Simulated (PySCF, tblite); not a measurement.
**C5H12AlClO3: geometry, infrared bands and NMR shifts**

Wanted: the infrared bands and NMR shifts of C5H12AlClO3 (`CC[O+](CC(=O)OC)[AlH2-][Cl]`), by calculation.

Computed with tblite 0.8.0 and PySCF 2.14.0, with density-fitted response routines of our own, on a single molecule in the gas phase. Atoms count from 0, in the outputs and in this text.

## 1. The molecule as given

22 atoms, charge 0, multiplicity 1; geometry from: force field or distance geometry start.

Bonds of the start (Å): C0–C1 1.53, C1–O2 1.44, O2–C3 1.43, C3–C4 1.50, C4–O5 1.27, C4–O6 1.39, O6–C7 1.43, O2–Al8 1.89, Al8–Cl9 2.21, C0–H10 1.11, C0–H11 1.10, C0–H12 1.13, C1–H13 1.10, C1–H14 1.11, C3–H15 1.12, C3–H16 1.10, C7–H17 1.10, C7–H18 1.11, C7–H19 1.11, Al8–H20 1.60, Al8–H21 1.60.

## 2. Geometry optimisation with GFN2-xTB

Job settings and geometry (Å):

```
{"job": {"kind": "relax", "xc": "GFN2-xTB", "basis": "xTB"}, "charge": 0, "multiplicity": 1}
C     -1.306500    -1.953500    -0.813400
C     -0.957900    -0.515400    -1.218200
O     -0.772500     0.287400    -0.038300
C      0.126600     1.364900    -0.317300
C      1.540800     0.858600    -0.274200
O      2.343900     1.213600    -1.186700
O      1.959000     0.033200     0.759200
C      3.287300    -0.480100     0.855100
Al    -2.428600     1.005700     0.523300
Cl    -2.438200     1.181000     2.729100
H     -1.377400    -2.588900    -1.722300
H     -0.540700    -2.365900    -0.134000
H     -2.301900    -1.980400    -0.286800
H     -1.713300    -0.114900    -1.914600
H     -0.015400    -0.593400    -1.799000
H      0.078800     2.141200     0.495500
H     -0.091900     1.862100    -1.278800
H      4.009000     0.344400     0.921200
H      3.366500    -1.112000     1.765500
H      3.511800    -1.105000    -0.035100
H     -3.647100     0.078400     0.069700
H     -2.642800     2.458500    -0.121300
```

Started as:

```console
OMP_NUM_THREADS=1 python probes_run.py task.json out
```

The driver reads the jobs from task.json and runs them one after another.

What it wrote:

```text
step      E/eV     max force
  0    -944.63483    5.086
  1    -945.01851    5.134
  2    -945.31593    1.542
  3    -945.45429    0.973
  4    -945.52306    0.777
  5    -945.56056    0.592
  6    -945.59574    0.378
  7    -945.60720    0.291
  8    -945.62214    0.341
  9    -945.62942    0.240
 10    -945.63470    0.148
 11    -945.63889    0.185
 12    -945.64561    0.292
 13    -945.65537    0.340
 14    -945.66610    0.261
 15    -945.67341    0.150
 16    -945.67764    0.153
 17    -945.68102    0.180
 18    -945.68456    0.161
 19    -945.68805    0.131
 20    -945.69115    0.122
 21    -945.69384    0.115
 22    -945.69618    0.110
 23    -945.69832    0.108
 24    -945.70072    0.123
 25    -945.70371    0.149
 26    -945.70717    0.161
 27    -945.71074    0.141
 28    -945.71409    0.132
 29    -945.71705    0.123
 30    -945.71961    0.129
 31    -945.72159    0.111
 32    -945.72324    0.105
 33    -945.72521    0.129
 34    -945.72781    0.167
 35    -945.73078    0.166
 36    -945.73352    0.125
 37    -945.73577    0.113
 38    -945.73780    0.119
 39    -945.73999    0.137
 40    -945.74232    0.128
 41    -945.74468    0.139
 42    -945.74739    0.144
 43    -945.75072    0.165
 44    -945.75489    0.195
 45    -945.75978    0.198
 46    -945.76461    0.154
 47    -945.76904    0.144
 48    -945.77348    0.164
 49    -945.77883    0.188
 50    -945.78557    0.216
 51    -945.79176    0.266
 52    -945.79894    0.210
 53    -945.80503    0.163
 54    -945.80980    0.206
 55    -945.81628    0.246
 56    -945.82325    0.199
 57    -945.82780    0.113
 58    -945.83055    0.097
 59    -945.83288    0.112
 60    -945.83552    0.124
 61    -945.83871    0.202
 62    -945.84225    0.178
 63    -945.84536    0.128
 64    -945.84814    0.098
 65    -945.85045    0.090
 66    -945.85226    0.072
 67    -945.85381    0.090
 68    -945.85502    0.089
 69    -945.85586    0.066
 70    -945.85644    0.044
 71    -945.85703    0.053
 72    -945.85764    0.063
 73    -945.85822    0.054
 74    -945.85879    0.054
 75    -945.85942    0.050
 76    -945.86012    0.054
 77    -945.86076    0.061
 78    -945.86124    0.053
 79    -945.86167    0.043
 80    -945.86216    0.048
 81    -945.86275    0.052
 82    -945.86341    0.055
 83    -945.86416    0.060
 84    -945.86504    0.058
 85    -945.86614    0.072
 86    -945.86733    0.078
 87    -945.86852    0.084
 88    -945.86957    0.075
 89    -945.87051    0.067
 90    -945.87119    0.066
 91    -945.87177    0.065
 92    -945.87211    0.048
 93    -945.87240    0.037
 94    -945.87257    0.035
 95    -945.87268    0.032
 96    -945.87280    0.031
 97    -945.87294    0.034
 98    -945.87309    0.035
 99    -945.87326    0.031
100    -945.87345    0.039
101    -945.87370    0.041
102    -945.87402    0.062
103    -945.87439    0.070
104    -945.87472    0.049
105    -945.87499    0.038
106    -945.87522    0.037
107    -945.87545    0.042
108    -945.87572    0.045
109    -945.87602    0.039
110    -945.87634    0.037
111    -945.87661    0.029
112    -945.87683    0.030
113    -945.87704    0.043
114    -945.87723    0.031
115    -945.87742    0.048
116    -945.87755    0.029
117    -945.87769    0.031
118    -945.87787    0.027
119    -945.87807    0.025
120    -945.87819    0.018
121    -945.87825    0.019
122    -945.87829    0.016
123    -945.87834    0.013
124    -945.87839    0.010
```

Hardware: 1 thread of Arm Neoverse V1, shared host.

Relaxation path: (not every step is listed)

```csv
step,energy from step 0 (eV),largest force (eV/Å)
0,0.0000,5.0857
1,-0.3837,5.1344
2,-0.6811,1.5420
3,-0.8195,0.9732
4,-0.8882,0.7774
5,-0.9257,0.5921
6,-0.9609,0.3784
7,-0.9724,0.2910
8,-0.9873,0.3410
19,-1.0532,0.1310
30,-1.0848,0.1286
41,-1.1099,0.1388
52,-1.1641,0.2097
63,-1.2105,0.1281
74,-1.2240,0.0538
85,-1.2313,0.0720
96,-1.2380,0.0307
107,-1.2406,0.0424
118,-1.2430,0.0275
119,-1.2432,0.0254
120,-1.2434,0.0180
121,-1.2434,0.0191
122,-1.2435,0.0160
123,-1.2435,0.0132
124,-1.2436,0.0102
```

Distances of close pairs at the start and the end, largest changes first:

```csv
bond,before (Å),after (Å),change (Å)
Al8–Cl9,2.213,2.046,-0.167
C4–O5,1.266,1.201,-0.065
C4–O6,1.387,1.324,-0.064
Al8–H20,1.597,1.554,-0.043
O2–Al8,1.891,1.931,+0.040
Al8–H21,1.604,1.563,-0.040
C0–H12,1.126,1.088,-0.038
C3–H15,1.125,1.099,-0.026
```

The final coordinates are the input of the step that follows.

## 3. Vibrational analysis with GFN2-xTB

Job settings and geometry (Å):

```
{"job": {"kind": "ir", "xc": "GFN2-xTB", "basis": "xTB"}, "charge": 0, "multiplicity": 1}
C     -0.987111    -1.831585    -0.712319
C     -0.974313    -0.527442    -1.491291
O     -0.947164     0.593005    -0.599567
C      0.103049     1.509070    -0.777589
C      1.479752     0.988066    -0.370902
O      2.506766     1.482013    -0.750028
O      1.381316    -0.038635     0.458553
C      2.586844    -0.569637     0.998435
Al    -2.129986     0.896365     0.896187
Cl    -1.178445     0.254437     2.589553
H     -1.041667    -2.671674    -1.400023
H     -0.090101    -1.918764    -0.105890
H     -1.853660    -1.847499    -0.054223
H     -1.883869    -0.443275    -2.095073
H     -0.104169    -0.480338    -2.153170
H     -0.130268     2.355225    -0.116239
H      0.145471     1.880880    -1.808302
H      3.305401     0.232190     1.172592
H      2.312510    -1.054784     1.932007
H      3.017840    -1.293333     0.303480
H     -3.321054     0.058463     0.353685
H     -2.207552     2.446634     0.708679
```

What it wrote:

```text
mode    cm-1     km/mol
  1      24.6      0.95
  2      26.5      3.23
  3      39.2      1.71
  4      49.6      1.05
  5      76.6      1.48
  6      97.8      1.63
  7     104.9      1.88
  8     171.6      0.20
  9     184.2      6.36
 10     196.4      2.79
 11     223.7      1.95
 12     266.4      6.12
 13     298.9     15.66
 14     382.5      8.32
 15     407.5      2.18
 16     446.8     71.54
 17     515.9      4.75
 18     532.1     34.43
 19     544.5      5.91
 20     569.4      9.55
 21     662.0      8.31
 22     698.9    612.26
 23     809.7    112.73
 24     824.9    349.35
 25     861.5     22.35
 26     880.8     20.81
 27     963.8      6.09
 28    1040.6      4.59
 29    1046.3     30.36
 30    1089.6     47.14
 31    1100.6      6.97
 32    1119.5      6.29
 33    1142.3     37.58
 34    1160.4     55.33
 35    1199.4     29.76
 36    1215.3    238.96
 37    1261.6      5.03
 38    1290.7      5.07
 39    1335.0      0.57
 40    1382.3     15.36
 41    1393.1     16.36
 42    1404.4     23.81
 43    1438.5     11.56
 44    1453.7      7.70
 45    1457.4      2.63
 46    1459.9      3.33
 47    1471.9     10.65
 48    1691.7    341.83
 49    1741.0    233.22
 50    1783.5    504.93
 51    2895.4      8.45
 52    2928.6     13.87
 53    2941.0     17.55
 54    2950.2     26.43
 55    2982.2     14.91
 56    3002.8      6.65
 57    3030.9      9.29
 58    3044.0      2.46
 59    3046.8     20.94
 60    3061.4     14.25
```

Which atoms move in the most intense modes:

```csv
cm⁻¹,km/mol,atoms
447,71.5,"H21 45 %, H20 44 %"
699,612.3,"H21 54 %, H20 34 %"
810,112.7,"H13 15 %, H21 15 %, H20 15 %, H14 14 %"
825,349.4,"H20 31 %, H21 30 %"
1215,239.0,"C4 45 %, O6 27 %, C3 10 %"
1692,341.8,H21 91 %
1741,233.2,H20 92 %
1784,504.9,"C4 63 %, O5 36 %"
```

## 4. Shielding tensors: PBE0/pcSseg-1

Settings changed since step 3:

```diff
@@ -1,2 +1,2 @@
-{"job": {"kind": "ir", "xc": "GFN2-xTB", "basis": "xTB"}, "charge": 0, "multiplicity": 1}
+{"job": {"kind": "nmr", "xc": "PBE0", "basis": "pcSseg-1"}, "charge": 0, "multiplicity": 1}
 C     -0.987111    -1.831585    -0.712319
```

With the program's defaults for keys left out, this is: GIAO PBE0/pcSseg-1 NMR shielding, non-relativistic, gas phase.

What it wrote:

```text
coarse grid: 19376 points
cycle   1  E = -1125.0396946827  dE =  1.342e+00  |g| = 9.700e-01  |ddm| = 4.033e+00
cycle   2  E = -1124.6893846816  dE =  3.503e-01  |g| = 1.695e+00  |ddm| = 1.802e+00
cycle   3  E = -1125.2033546939  dE = -5.140e-01  |g| = 2.963e-01  |ddm| = 1.268e+00
cycle   4  E = -1125.2181420179  dE = -1.479e-02  |g| = 1.089e-01  |ddm| = 2.585e-01
cycle   5  E = -1125.2200731722  dE = -1.931e-03  |g| = 2.497e-02  |ddm| = 7.110e-02
cycle   6  E = -1125.2201942867  dE = -1.211e-04  |g| = 5.117e-03  |ddm| = 2.270e-02
cycle   7  E = -1125.2201996548  dE = -5.368e-06  |g| = 1.144e-03  |ddm| = 4.512e-03
final grid: 177768 points
cycle   8  E = -1125.3085493789  dE = -3.839e-05  |g| = 1.657e-02  |ddm| = 3.104e-02
cycle   9  E = -1125.3084917820  dE =  5.760e-05  |g| = 2.459e-02  |ddm| = 2.226e-02
cycle  10  E = -1125.3085968822  dE = -1.051e-04  |g| = 2.870e-03  |ddm| = 1.409e-02
cycle  11  E = -1125.3085983330  dE = -1.451e-06  |g| = 6.954e-04  |ddm| = 1.947e-03
cycle  12  E = -1125.3085984092  dE = -7.622e-08  |g| = 2.248e-04  |ddm| = 6.005e-04
cycle  13  E = -1125.3085984198  dE = -1.057e-08  |g| = 3.265e-05  |ddm| = 1.886e-04
cycle  14  E = -1125.3085984200  dE = -2.012e-10  |g| = 9.420e-06  |ddm| = 3.355e-05
converged SCF energy = -1125.3085984200

GIAO shielding tensors (ppm)
atom      isotropic    diamagn.    paramagn.     s11        s22        s33       span
  0 C      168.014     251.161     -83.147    150.783    169.684    183.574     32.792
  1 C      111.821     246.684    -134.863     69.811     93.996    171.655    101.844
  2 O      295.165     404.585    -109.420    266.533    302.718    316.244     49.711
  3 C      109.769     246.305    -136.536     87.229     90.851    151.226     63.998
  4 C       13.359     253.676    -240.316    -85.329     52.880     72.527    157.856
  5 O      -97.332     400.255    -497.587   -377.978   -234.867    320.848    698.826
  6 O      138.654     406.644    -267.990    -50.419    212.539    253.842    304.261
  7 C      134.006     243.182    -109.176     99.943    120.689    181.385     81.441
  8 Al     414.205     796.823    -382.617    390.749    413.263    438.605     47.856
  9 Cl     982.266    1151.689    -169.423    877.309   1017.052   1052.436    175.127
 10 H       30.718      29.320       1.399     26.510     26.948     38.696     12.186
 11 H       29.469      33.914      -4.445     24.705     29.659     34.042      9.337
 12 H       29.251      31.565      -2.314     25.087     29.139     33.527      8.440
 13 H       27.071      29.678      -2.606     22.231     26.048     32.935     10.704
 14 H       28.151      32.352      -4.201     23.978     27.732     32.744      8.766
 15 H       26.305      29.869      -3.564     22.037     26.910     29.968      7.931
 16 H       27.485      30.080      -2.596     22.817     26.690     32.948     10.131
 17 H       26.958      28.059      -1.101     23.281     24.984     32.609      9.328
 18 H       27.589      29.289      -1.700     22.734     27.117     32.915     10.181
 19 H       28.030      28.920      -0.890     23.531     25.735     34.824     11.293
 20 H       27.484      30.721      -3.237     23.947     26.096     32.409      8.461
 21 H       27.615      30.227      -2.611     23.746     26.137     32.962      9.216
```

Wall time 82 s (1 thread of Arm Neoverse V1, shared host); peak memory 1.1 GiB.

The references, computed at this level on geometries of the same kind, shield at (ppm): ¹H TMS 31.72, ¹³C TMS 186.9, ¹⁷O H2O 336.1, ²⁷Al AlH4- 490.0, ³⁵Cl HCl 950. Their shielding less the atom's gives the shift. The references are single molecules in the gas phase, so shifts against H2O, NH3, PH3, H3PO4 or CFCl3 are not on the usual liquid scales and can be off by tens of ppm. Shifts against hydride references such as AlH4− lie on their own scale. Atoms listed in one row are averaged.

```csv
atoms,environment,σ (ppm),δ (ppm)
C4,ester carbonyl carbon,13.4,173.6
C3,"sp3 CH2 bonded to O, α to a carbonyl",109.8,77.2
C1,sp3 CH2 bonded to O,111.8,75.1
C7,methyl carbon bonded to O,134.0,52.9
C0,methyl carbon,168.0,18.9
"H15, H16","hydrogen on an sp3 CH2 bonded to O, α to a carbonyl",26.90,4.82
"H17, H18, H19",hydrogen on a methyl carbon bonded to O,27.53,4.19
"H20, H21","hydrogen on an aluminium bonded to Cl, O",27.55,4.17
"H13, H14",hydrogen on an sp3 CH2 bonded to O,27.61,4.11
"H10, H11, H12",hydrogen on a methyl carbon,29.81,1.90
O5,ester carbonyl oxygen,-97.3,433.4
O6,ester alkoxy oxygen,138.7,197.4
O2,donor oxygen of a Lewis adduct,295.2,40.9
Al8,"aluminium bonded to Cl, O, 2 H",414.2,75.8
Cl9,chlorine bonded to Al,982,-32
```

Charges from the same density, by scheme (e):

```csv
atoms,Mulliken,IAO,Hirshfeld,ESP fit
C0,-0.31,-0.42,-0.12,-0.28
C1,0.02,-0.05,0.03,0.11
O2,-0.65,-0.32,-0.04,-0.16
C3,0.10,-0.11,0.02,-0.35
C4,0.40,0.51,0.21,0.70
O5,-0.40,-0.46,-0.25,-0.53
O6,-0.45,-0.32,-0.07,-0.13
C7,-0.04,-0.22,-0.03,-0.39
Al8,0.87,0.66,0.33,0.66
Cl9,-0.41,-0.40,-0.24,-0.36
```

Mayer bond orders: C0–C1 1.08, C1–O2 0.77, O2–C3 0.82, C3–C4 0.96, C4–O5 1.95, C4–O6 1.12, O6–C7 0.85, O2–Al8 0.29, Al8–Cl9 0.93.

The fields below are evaluated on a grid from the run's orbitals.

Frontier orbitals at PBE0/pcSseg-1, with the share of their density that lies nearest to each atom:

```csv
orbital,energy (eV),lies on
HOMO,-7.49,"H20, H21 about 34 % each; Cl9 21 %"
LUMO,-0.50,C4 38 %; O5 23 %; O6 10 %
```

ELF in a plane through or near 5 of the atoms.

Ten even steps from ' ' (0.00) to '@' (1.00):
```
                                                        
                                                        
                                                        
                          ..      ..----                
                        ==@@@@==  ..**%%==              
                ..      **@@@@%%  ..++##==              
            ..::----::..==@@@@##      ..                
              ----++++++##**++----==..                  
        ....    ..------**++**##**%%**                  
        ++##++..  ==%%##::  **##==##::      ..          
          ::==--::==####==  ..==++--..                  
          **@@@@**..==**::  ..++##**::..                
        ::@@@@@@@@..      ==********::                  
          @@@@@@@@..    ==%%##==::++--..                
            --==..      ::====%%@@@@##..                
                            ::%%@@@@%%::                
                            ..##@@@@**..                
                                ....                    
                                                        
                                                        
```
The map spans 12.2 Å across and 10.8 Å up, centred on the molecule. Atoms in the plane (x, y in Å): C0 (1.1, -1.9), O2 (1.0, 0.5), H10 (1.3, -2.8), H15 (0.1, 2.3), H19 (-3.0, -1.3).

log10 of the density (e/Å³) in the same plane.

Ten even steps from ' ' (-4.0) to '@' (0.9):
```
                                                        
                                                        
                          ......::::::::....            
                      ..::--------------::::..          
            ..::::::----==++**++========--::..          
          ..::--========++####**++++++====--::          
        ..--==++++********%%%%##**++++====--::..        
      ..::==++****########%%%%####**++++==--::..        
    ..::==++++****##%%%%%%##%%@@@@%%**++====--::..      
    ..--==********##%%%%##**%%@@@@%%**++====--::..      
    ..--==****######%%%%##++**##%%##**++====--::..      
    ..::==**######********++**##%%##**++==--::..        
      ::==**####**++====++**##%%%%%%##++==--::          
      ..--==++**++==----++**##%%@@%%##++==::..          
        ..--------::::--==++**##%%%%**++--::            
          ....::......::--==++######**==--..            
                        ::--==++++++==--::              
                          ..::------::..                
                                ..                      
                                                        
```
The map spans 12.2 Å across and 10.8 Å up, centred on the molecule. Atoms in the plane (x, y in Å): C0 (1.1, -1.9), O2 (1.0, 0.5), H10 (1.3, -2.8), H15 (0.1, 2.3), H19 (-3.0, -1.3).

On the surface of density 0.002 e/bohr³ the electrostatic potential runs from -1.21 V near O5 to 1.62 V near H14.

## 5. What came out

| quantity | value |
| --- | --- |
| strongest single infrared mode (GFN2-xTB) | 699 cm⁻¹, 612 km/mol |
| zero-point energy (GFN2-xTB) | 102.1 kcal/mol |
| ¹³C shifts against TMS (PBE0/pcSseg-1) | 173.6, 77.2, 75.1, 52.9, 18.9 ppm |
| ¹H shifts against TMS (PBE0/pcSseg-1, means over atoms taken as alike) | 4.82, 4.19, 4.17, 4.11, 1.90 ppm |
| ¹⁷O shifts against H2O (PBE0/pcSseg-1) | 433.4, 197.4, 40.9 ppm |
| ²⁷Al shifts against AlH4- (PBE0/pcSseg-1) | 75.8 ppm |
| ³⁵Cl shifts against HCl (PBE0/pcSseg-1) | -32 ppm |
| surface potential, least and greatest | -1.21 V and 1.62 V |

The optimisation took 124 steps and gained 1.244 eV; among the close pairs (by a distance rule), Al8–Cl9 changed most, from 2.213 to 2.046 Å. No mode is imaginary among the 60: a minimum at this level. The strongest single mode, at 699 cm⁻¹, moves mainly H21 and H20. GFN2-xTB is a fitted tight-binding method: band positions and strengths are rough. Its intensities can rank the bands wrongly. C4 (ester carbonyl carbon) lies farthest downfield among carbon, at 173.6 ppm; it is a carbonyl in resonance with an O or N lone pair, the region of acids, esters and amides. The most deshielded hydrogen is H15, H16 (mean) (hydrogen on an sp3 CH2 bonded to O, α to a carbonyl), at 4.82 ppm: its carbon carries O, an electronegative neighbour. At PBE0/pcSseg-1: The widest tensor belongs to O5: span 699 ppm, with a paramagnetic part of -498 ppm. By nearest atom (PBE0/pcSseg-1), the HOMO sits on H20, H21 about 34 % each; Cl9 21 % and the LUMO on C4 38 %; O5 23 %.
